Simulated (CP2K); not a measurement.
# CH5FOSeSi (SMILES FCO[SiH2][SeH]): GFN2-xTB

Aim: the vertical ionisation energy of CH5FOSeSi at GFN2-xTB, from 2 runs. 

The calculation is run with CP2K 2026.2.

2 further runs of the same task are left out: 1 that didn't finish, 1 set aside as unsound or not needed.

**1. The molecule**

CH5FOSeSi has 10 atoms, charge 0, and is taken as a singlet. As SMILES, `FCO[SiH2][SeH]`. Geometry: a rough force-field guess. This is one conformer, not always the lowest.

Bond lengths: F1–C2 1.349 Å, C2–O3 1.388 Å, O3–Si4 1.719 Å, Si4–Se5 2.240 Å, C2–H6 1.117 Å, C2–H7 1.120 Å, Si4–H8 1.452 Å, Si4–H9 1.524 Å, Se5–H10 1.558 Å. Some angles: F1–C2–O3 107.5°, C2–O3–Si4 112.4°, O3–Si4–Se5 112.9°, F1–C2–H6 108.6°, F1–C2–H7 114.1°, O3–C2–H6 109.7°, O3–C2–H7 111.7°, O3–Si4–H8 110.6°, O3–Si4–H9 104.9°, Se5–Si4–H8 110.3°.

**2. The energy at GFN2-xTB**

mol.inp

```
&GLOBAL
  PROJECT_NAME mol
  RUN_TYPE ENERGY
  PRINT_LEVEL MEDIUM
&END GLOBAL
&FORCE_EVAL
  METHOD Quickstep
  &DFT
    &QS
      METHOD XTB
      EPS_DEFAULT 1.0E-10
      &XTB
        GFN_TYPE TBLITE
        &TBLITE
          METHOD GFN2
        &END TBLITE
        CHECK_ATOMIC_CHARGES F
      &END XTB
    &END QS
    &POISSON
      PERIODIC NONE
      POISSON_SOLVER ANALYTIC
    &END POISSON
    &SCF
      SCF_GUESS ATOMIC
      EPS_SCF 1.0E-06
      MAX_SCF 150
      ADDED_MOS 8
      &DIAGONALIZATION
        ALGORITHM STANDARD
      &END DIAGONALIZATION
      &MIXING
        METHOD DIRECT_P_MIXING
        ALPHA 0.4
      &END MIXING
    &END SCF
    &PRINT
      &MOMENTS
        PERIODIC F
        REFERENCE COM
        MAX_MOMENT 1
      &END MOMENTS
      &MO ON
        ENERGIES T
        OCCUPATION_NUMBERS T
        NDIGITS 6
        &EACH
          QS_SCF 0
        &END EACH
        ADD_LAST NUMERIC
      &END MO
      &HIRSHFELD OFF
      &END HIRSHFELD
    &END PRINT
  &END DFT
  &SUBSYS
    &CELL
      ABC 14.6 13.8 14.2
      PERIODIC NONE
    &END CELL
    &COORD
      F     -1.958400     0.261900     1.131700
      C     -0.688400     0.717700     1.142300
      O      0.148100    -0.372600     0.946400
      Si     0.178900    -0.887400    -0.693700
      Se     1.363800     0.479400    -2.014900
      H     -0.482900     1.174900     2.140500
      H     -0.488000     1.531800     0.400200
      H      0.683700    -2.245000    -0.792400
      H     -1.281400    -0.890900    -1.130700
      H      2.607700     0.179200    -1.126400
    &END COORD
    &TOPOLOGY
      &CENTER_COORDINATES
      &END CENTER_COORDINATES
    &END TOPOLOGY
  &END SUBSYS
&END FORCE_EVAL
```

Started as:

```
$ OMP_NUM_THREADS=1 cp2k.psmp mol.inp > mol.out
```

The program printed:

```text
CP2K| version string:                                       CP2K version 2026.2
[...]
 GLOBAL| Method name                                                        CP2K
[...]
 GLOBAL| Run type                                                         ENERGY
[...]
                             - Atoms:                                         10
[...]
                             - Spherical basis functions:                     35
[...]
 Number of electrons:                                                         32
[...]
  *** SCF run converged in    18 steps ***
[...]
  Fermi energy:                                                -0.28122761008316
[...]
 TB_DIPOLE| Moment [Debye]          1.20615943      -0.41767278      -0.20444933
 TB_DIPOLE| Derivative [a.u.]       0.00000000       0.00000000       0.00000000
[...]
 ENERGY| Total FORCE_EVAL ( QS ) energy [hartree]            -18.449833607611026
[...]
```

Wall time 0.42 s (1 thread of Arm Neoverse N1, shared host); peak memory 0.14 GiB.

**3. The doublet cation, same level**

mol.inp

```
&GLOBAL
    PROJECT_NAME mol
    RUN_TYPE ENERGY
    PRINT_LEVEL MEDIUM
&END GLOBAL
&FORCE_EVAL
    METHOD Quickstep
    &DFT
        CHARGE 1
        MULTIPLICITY 2
        LSD T
        &QS
            METHOD XTB
            EPS_DEFAULT 1.0E-10
            &XTB
                GFN_TYPE TBLITE
                &TBLITE
                    METHOD GFN2
                &END TBLITE
                CHECK_ATOMIC_CHARGES F
            &END XTB
        &END QS
        ! isolated system
        &POISSON
            PERIODIC NONE
            POISSON_SOLVER ANALYTIC
        &END POISSON
        ! SCF settings
        &SCF
            SCF_GUESS ATOMIC
            EPS_SCF 1.0E-06
            MAX_SCF 150
            ADDED_MOS 2
            &DIAGONALIZATION
                ALGORITHM STANDARD
            &END DIAGONALIZATION
            &MIXING
                METHOD DIRECT_P_MIXING
                ALPHA 0.4
            &END MIXING
            &SMEAR ON
                METHOD FERMI_DIRAC
                ELECTRONIC_TEMPERATURE [K] 300
            &END SMEAR
        &END SCF
        &PRINT
            &MOMENTS
                PERIODIC F
                REFERENCE COM
                MAX_MOMENT 1
            &END MOMENTS
            &MO ON
                ENERGIES T
                OCCUPATION_NUMBERS T
                NDIGITS 6
                &EACH
                    QS_SCF 0
                &END EACH
                ADD_LAST NUMERIC
            &END MO
            &HIRSHFELD OFF
            &END HIRSHFELD
        &END PRINT
    &END DFT
    &SUBSYS
        ! vacuum box
        &CELL
            ABC [angstrom] 14.6 13.8 14.2
            PERIODIC NONE
        &END CELL
        &COORD
            F     -1.958400     0.261900     1.131700
            C     -0.688400     0.717700     1.142300
            O      0.148100    -0.372600     0.946400
            Si     0.178900    -0.887400    -0.693700
            Se     1.363800     0.479400    -2.014900
            H     -0.482900     1.174900     2.140500
            H     -0.488000     1.531800     0.400200
            H      0.683700    -2.245000    -0.792400
            H     -1.281400    -0.890900    -1.130700
            H      2.607700     0.179200    -1.126400
        &END COORD
        &TOPOLOGY
            &CENTER_COORDINATES
            &END CENTER_COORDINATES
        &END TOPOLOGY
    &END SUBSYS
&END FORCE_EVAL
```

Started as:

```
$ OMP_NUM_THREADS=1 cp2k.psmp -i mol.inp -o mol.out
```

The program printed:

```text
CP2K| version string:                                       CP2K version 2026.2
[...]
 GLOBAL| Method name                                                        CP2K
[...]
 GLOBAL| Run type                                                         ENERGY
[...]
                             - Atoms:                                         10
[...]
                             - Spherical basis functions:                     35
[...]
 Number of electrons:                                                         16
[...]
  *** SCF run converged in    80 steps ***
[...]
  Fermi energy:                                                -0.61102353261027
[...]
 TB_DIPOLE| Moment [Debye]          2.75287096      -0.51857943      -2.11883885
 TB_DIPOLE| Derivative [a.u.]       0.00000000       0.00000000       0.00000000
[...]
 ENERGY| Total FORCE_EVAL ( QS ) energy [hartree]            -17.946797155810607
[...]
```

It took 0.8 s on 1 thread of Arm Neoverse N1, shared host; peak memory 0.14 GiB.

**4. What came out**

At GFN2-xTB:

| quantity | value |
| --- | --- |
| singlet CH5FOSeSi: total energy | -18.44983 Eh |
| singlet CH5FOSeSi: dipole moment (from atomic charges alone) | 1.29 D |
| singlet CH5FOSeSi: HOMO energy | -10.76 eV |
| singlet CH5FOSeSi: LUMO energy | -6.77 eV |
| singlet CH5FOSeSi: HOMO–LUMO gap | 3.99 eV |
| doublet cation: total energy | -17.94680 Eh |
| doublet cation: HOMO energy (highest over α and β) | -16.71 eV |
| doublet cation: LUMO energy (lowest over α and β) | -16.56 eV |
| vertical ionisation energy (to the doublet cation) | 13.688 eV |

The vertical ionisation energy comes to 13.69 eV (1321 kJ/mol). xTB total energies overstate such differences by several eV unless an empirical shift is taken off; none is applied here. The dipole (singlet CH5FOSeSi) comes from point charges on the atoms alone, without atomic dipoles, so it is partial.
